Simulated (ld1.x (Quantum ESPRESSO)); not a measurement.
# How the radius of the local potential shapes an ultrasoft potential for W

One potential is built and tested. Then the radius of the local potential is changed, to learn what it costs or gains.

The numbers are computed with ld1.x (Quantum ESPRESSO) 7.5 (PBEsol, fully relativistic, spin-unpolarised reference atom).

## 1. The atom and the settings

Typed settings, in words:

```
element                 : tungsten (W, Z = 74)
type                    : ultrasoft
frozen core             : [Xe] 4f14
valence charge          : 6
reference configuration : 5d4 6s0 6p0 (charge +2)
partial waves           : 6s (bound, empty): rcut 2.10, rcutus 2.25 bohr; 6s channel at 0.35 Ry: rcut 2.10, rcutus 2.25 bohr; 6p (bound, empty): rcut 2.60, rcutus 3.05 bohr; 6p channel at -0.35 Ry: rcut 2.60, rcutus 3.05 bohr; 5d (bound): rcut 1.25, rcutus 1.65 bohr; 5d channel at 0.85 Ry: rcut 1.25, rcutus 1.65 bohr
local potential         : all-electron potential smoothed inside 2.04 bohr (lloc = -1)
core correction         : Bessel-smoothed model core inside 0.90 bohr
augmentation charge     : built from norm-conserving waves at rcut, not smoothed further
```

## 2. The first potential

W.in

```
 &input
   title='W', zed=74., rel=2, dft='PBESOL', iswitch=3,
   config='[Xe] 4f14 5d4 6s0 6p0', rel_dist='average',
   nld=5, rlderiv=3.30, eminld=-3.0, emaxld=5.0, deld=0.02
 /
 &inputp
   pseudotype=3, tm=.true., lloc=-1, rcloc=2.04,
   nlcc=.true., new_core_ps=.true., rcore=0.90,
   file_pseudopw='W.UPF', file_wfcaegen='ae.wfc', file_wfcncgen='nc.wfc', file_beta='beta', file_chi='chi', file_wfcusgen='us.wfc'
 /
6
6S  1  0   0.00   0.00  2.10  2.25  0.0
6S  1  0   0.00   0.35  2.10  2.25  0.0
6P  2  1   0.00   0.00  2.60  3.05  0.0
6P  2  1   0.00  -0.35  2.60  3.05  0.0
5D  3  2   4.00   0.00  1.25  1.65  0.0
5D  3  2   0.00   0.85  1.25  1.65  0.0
 &test
   configts(1)='5d4 6s0 6p0'
 /
```

Launch:

```console
$ ld1.x < W.in > W.out
```

Output in W.out (without the banner and most projector matrices):

```text
     Program LD1 v.7.5
     --------------------------- All-electron run ----------------------------

     W
     dirac relativistic calculation

     atomic number is 74.00
     dft =PBESOL   lsd =0 sic =0 latt =0  beta=0.20 tr2=1.0E-14
     Exchange-correlation= PBESOL
                           (   1   4  10   8   0   0   0)
     mesh =1273 r(mesh) =  99.08072 a.u. xmin = -7.00 dx = 0.01250
     1 Ry =  13.60569312 eV, c = 137.03599908

     n l j   nl                  e(Ry)          e(Ha)          e(eV)
     Spin orbit split results
     1 0 0.5 1S 1( 2.00)     -5100.1102     -2550.0551    -69390.5341
     2 0 0.5 2S 1( 2.00)      -880.6554      -440.3277    -11981.9274
     2 1 0.5 2P 1( 2.00)      -842.1980      -421.0990    -11458.6874
     2 1 1.5 2P 1( 4.00)      -742.8188      -371.4094    -10106.5649
     3 0 0.5 3S 1( 2.00)      -203.6993      -101.8497     -2771.4706
     3 1 0.5 3P 1( 2.00)      -186.5803       -93.2902     -2538.5549
     3 1 1.5 3P 1( 4.00)      -165.0936       -82.5468     -2246.2133
     4 0 0.5 4S 1( 2.00)       -42.9354       -21.4677      -584.1656
     4 1 0.5 4P 1( 2.00)       -35.8404       -17.9202      -487.6331
     4 1 1.5 4P 1( 4.00)       -30.8542       -15.4271      -419.7927
     3 2 1.5 3D 1( 4.00)      -136.2758       -68.1379     -1854.1272
     3 2 2.5 3D 1( 6.00)      -131.6022       -65.8011     -1790.5398
     5 0 0.5 5S 1( 2.00)        -6.9817        -3.4909       -94.9912
     5 1 0.5 5P 1( 2.00)        -4.8808        -2.4404       -66.4063
     5 1 1.5 5P 1( 4.00)        -4.1564        -2.0782       -56.5510
     4 2 1.5 4D 1( 4.00)       -19.2047        -9.6024      -261.2935
     4 2 2.5 4D 1( 6.00)       -18.2860        -9.1430      -248.7943
     4 3 2.5 4F 1( 6.00)        -3.7092        -1.8546       -50.4656
     4 3 3.5 4F 1( 8.00)        -3.5446        -1.7723       -48.2267
     5 2 1.5 5D 1( 1.60)        -1.4998        -0.7499       -20.4054
     5 2 2.5 5D 1( 2.40)        -1.4380        -0.7190       -19.5649
     6 0 0.5 6S 1( 0.00)        -1.4143        -0.7072       -19.2425
     6 1 0.5 6P 1( 0.00)        -1.0047        -0.5023       -13.6695
     6 1 1.5 6P 1( 0.00)        -0.9237        -0.4619       -12.5680
     Averaged results
     1 0     1S 1( 2.00)     -5100.1102     -2550.0551    -69390.5341
     2 0     2S 1( 2.00)      -880.6554      -440.3277    -11981.9274
     2 1     2P 1( 6.00)      -775.9452      -387.9726    -10557.2724
     3 0     3S 1( 2.00)      -203.6993      -101.8497     -2771.4706
     3 1     3P 1( 6.00)      -172.2559       -86.1279     -2343.6605
     4 0     4S 1( 2.00)       -42.9354       -21.4677      -584.1656
     4 1     4P 1( 6.00)       -32.5163       -16.2581      -442.4062
     3 2     3D 1(10.00)      -133.4717       -66.7358     -1815.9748
     5 0     5S 1( 2.00)        -6.9817        -3.4909       -94.9912
     5 1     5P 1( 6.00)        -4.3979        -2.1989       -59.8361
     4 2     4D 1(10.00)       -18.6535        -9.3268      -253.7940
     4 3     4F 1(14.00)        -3.6151        -1.8076       -49.1862
     5 2     5D 1( 4.00)        -1.4627        -0.7314       -19.9011
     6 0     6S 1( 0.00)        -1.4143        -0.7072       -19.2425
     6 1     6P 1( 0.00)        -0.9507        -0.4754       -12.9352

     final scf error:  8.7E-15 reached in  25 iterations

     Etot =  -32320.415516 Ry,  -16160.207758 Ha, -439741.655122 eV

     Ekin =   36419.888948 Ry,   18209.944474 Ha,  495517.832603 eV
     Encl =  -80666.600939 Ry,  -40333.300470 Ha,-1097525.017657 eV
     Eh   =   12566.051281 Ry,    6283.025641 Ha,  170969.837503 eV
     Exc  =    -639.754807 Ry,    -319.877403 Ha,   -8704.307572 eV

     normalization and overlap integrals

     s(1S/1S) =  1.000000  <r> =   0.0183  <r2> =    0.0005  r(max) =   0.0115
     s(2S/2S) =  1.000000  <r> =   0.0770  <r2> =    0.0071  r(max) =   0.0661
     s(2P/2P) =  1.000000  <r> =   0.0637  <r2> =    0.0050  r(max) =   0.0496
     s(2P/2P) =  1.000000  <r> =   0.0716  <r2> =    0.0062  r(max) =   0.0555
     s(3S/3S) =  1.000000  <r> =   0.2006  <r2> =    0.0462  r(max) =   0.1865
     s(3P/3P) =  1.000000  <r> =   0.1906  <r2> =    0.0423  r(max) =   0.1731
     s(3P/3P) =  1.000000  <r> =   0.2054  <r2> =    0.0489  r(max) =   0.1865
     s(4S/4S) =  1.000000  <r> =   0.4495  <r2> =    0.2284  r(max) =   0.4204
     s(4P/4P) =  1.000000  <r> =   0.4546  <r2> =    0.2355  r(max) =   0.4204
     s(4P/4P) =  1.000000  <r> =   0.4880  <r2> =    0.2711  r(max) =   0.4531
     s(3D/3D) =  1.000000  <r> =   0.1797  <r2> =    0.0379  r(max) =   0.1471
     s(3D/3D) =  1.000000  <r> =   0.1842  <r2> =    0.0397  r(max) =   0.1508
     s(5S/5S) =  1.000000  <r> =   1.0681  <r2> =    1.2824  r(max) =   0.9593
     s(5P/5P) =  1.000000  <r> =   1.1764  <r2> =    1.5684  r(max) =   1.0340
     s(5P/5P) =  1.000000  <r> =   1.2795  <r2> =    1.8563  r(max) =   1.1145
     s(4D/4D) =  1.000000  <r> =   0.5048  <r2> =    0.2956  r(max) =   0.4475
     s(4D/4D) =  1.000000  <r> =   0.5163  <r2> =    0.3090  r(max) =   0.4588
     s(4F/4F) =  1.000000  <r> =   0.6029  <r2> =    0.4565  r(max) =   0.4257
     s(4F/4F) =  1.000000  <r> =   0.6126  <r2> =    0.4722  r(max) =   0.4310
     s(5D/5D) =  1.000000  <r> =   1.8403  <r2> =    3.9763  r(max) =   1.4491
     s(5D/5D) =  1.000000  <r> =   1.8979  <r2> =    4.2296  r(max) =   1.4858
     s(6S/6S) =  1.000000  <r> =   2.7828  <r2> =    8.6795  r(max) =   2.4804
     s(6P/6P) =  1.000000  <r> =   3.3294  <r2> =   12.4594  r(max) =   2.9181
     s(6P/6P) =  1.000000  <r> =   3.5729  <r2> =   14.3239  r(max) =   3.1849

     ------------------------ End of All-electron run ------------------------

     --------------------- Generating US pseudopotential ---------------------

      Generating local potential from pseudized AE potential:
      Matching radius rcloc =   2.0400

      Local pseudo, rcloc= 2.056 Estimated cut-off energy=     5.56 Ry

      Computing core charge for nlcc:

       r > 0.90 : true rho core
      Core charge pseudized with two Bessel functions
      Integrated core pseudo-charge :  28.82

     Fully relativistic calculation: |psi|^2

     Wfc 6S LC norm =  0.99993216 SC norm =  0.00006638 missing  0.00000146

     Wfc 6P LC norm =  0.99995224 SC norm =  0.00004743 missing  0.00000034

     Wfc 6P LC norm =  0.99995753 SC norm =  0.00003892 missing  0.00000355

     Wfc 5D LC norm =  0.99985633 SC norm =  0.00014363 missing  0.00000005

     Wfc 5D LC norm =  0.99986508 SC norm =  0.00013419 missing  0.00000073

      Wfc   6S  rcut= 2.108  Using Troullier-Martins method
      Wfc-us  6S rcutus= 2.273  Estimated cut-off energy=     8.22 Ry

      Wfc   6S  rcut= 2.108  Using Troullier-Martins method
      Wfc-us  6S rcutus= 2.273  Estimated cut-off energy=    10.63 Ry

      Wfc   6P  rcut= 2.575  Using Troullier-Martins method
      Wfc-us  6P rcutus= 3.068  Estimated cut-off energy=     8.05 Ry

      Wfc   6P  rcut= 2.575  Using Troullier-Martins method
      Wfc-us  6P rcutus= 3.068  Estimated cut-off energy=     7.88 Ry

      Wfc   6P  rcut= 2.575  Using Troullier-Martins method
      Wfc-us  6P rcutus= 3.068  Estimated cut-off energy=     9.34 Ry

      Wfc   6P  rcut= 2.575  Using Troullier-Martins method
      Wfc-us  6P rcutus= 3.068  Estimated cut-off energy=     8.79 Ry

      Wfc   5D  rcut= 1.247  Using Troullier-Martins method
      Wfc-us  5D rcutus= 1.642  Estimated cut-off energy=    41.73 Ry

      Wfc   5D  rcut= 1.247  Using Troullier-Martins method
      Wfc-us  5D rcutus= 1.642  Estimated cut-off energy=    41.58 Ry

      Wfc   5D  rcut= 1.247  Using Troullier-Martins method
      Wfc-us  5D rcutus= 1.642  Estimated cut-off energy=    49.18 Ry

      Wfc   5D  rcut= 1.247  Using Troullier-Martins method
      Wfc-us  5D rcutus= 1.642  Estimated cut-off energy=    48.20 Ry

     ------------------- End of pseudopotential generation -------------------

     [... the all-electron block is printed once more ...]


     Computing logarithmic derivative in   3.28611

       Warning: n=1, l=0 expected 0 nodes, found 1
       Setting wfc to zero for this iteration
       (This warning will only be printed once per wavefunction)

       Zero norm: self consistency problem; state:  3 (l=  0, j=0.5)
     Computing logarithmic derivative in   3.28611
     Computing the partial wave expansion
     R is outside the sphere for l=    0 j= 0.50
     R is outside the sphere for l=    0 j= 0.50
     R is outside the sphere for l=    1 j= 0.50
     R is outside the sphere for l=    1 j= 0.50
     R is outside the sphere for l=    1 j= 1.50
     R is outside the sphere for l=    1 j= 1.50
     R is outside the sphere for l=    2 j= 1.50
     R is outside the sphere for l=    2 j= 1.50
     R is outside the sphere for l=    2 j= 2.50
     R is outside the sphere for l=    2 j= 2.50

     ---------------------- Testing the pseudopotential ----------------------

     W
     dirac relativistic calculation

     atomic number is 74.00   valence charge is  6.00
     dft =PBESOL   lsd =0 sic =0 latt =0  beta=0.20 tr2=1.0E-14
     mesh =1273 r(mesh) =  99.08072 xmin = -7.00 dx = 0.01250

     n l  j  nl             e AE (Ry)       e PS (Ry)    De AE-PS (Ry)
     3 2 1.5 5D   1( 1.60)       -1.49977       -1.49977       -0.00000
     3 2 2.5 5D   1( 2.40)       -1.43799       -1.43800        0.00001
     1 0 0.5 6S   1( 0.00)       -1.41430       -1.41430        0.00000
     2 1 0.5 6P   1( 0.00)       -1.00469       -1.00469       -0.00000
     2 1 1.5 6P   1( 0.00)       -0.92373       -0.92373        0.00000

     eps = 5.7E-16  iter =  3

     Etot =  -32320.415516 Ry,  -16160.207758 Ha, -439741.655122 eV
     Etotps =   -90.865046 Ry,     -45.432523 Ha,   -1236.281936 eV

     Ekin =      15.139085 Ry,       7.569543 Ha,     205.977748 eV
     Encl =     -28.553972 Ry,     -14.276986 Ha,    -388.496580 eV
     Ehrt =       7.717253 Ry,       3.858627 Ha,     104.998577 eV
     Ecxc =     -82.312873 Ry,     -41.156436 Ha,   -1119.923687 eV
     (Ecc =     -77.607098 Ry,     -38.803549 Ha,   -1055.898362 eV)
     Epseu=      -2.854540 Ry,      -1.427270 Ha,     -38.837994 eV

     ---------------------- End of pseudopotential test ----------------------
```

Run time: 3.4 s. Hardware: 1 thread, shared host. (Generation and the later configuration tests together.)

(Part 1 of 3 ends here.)
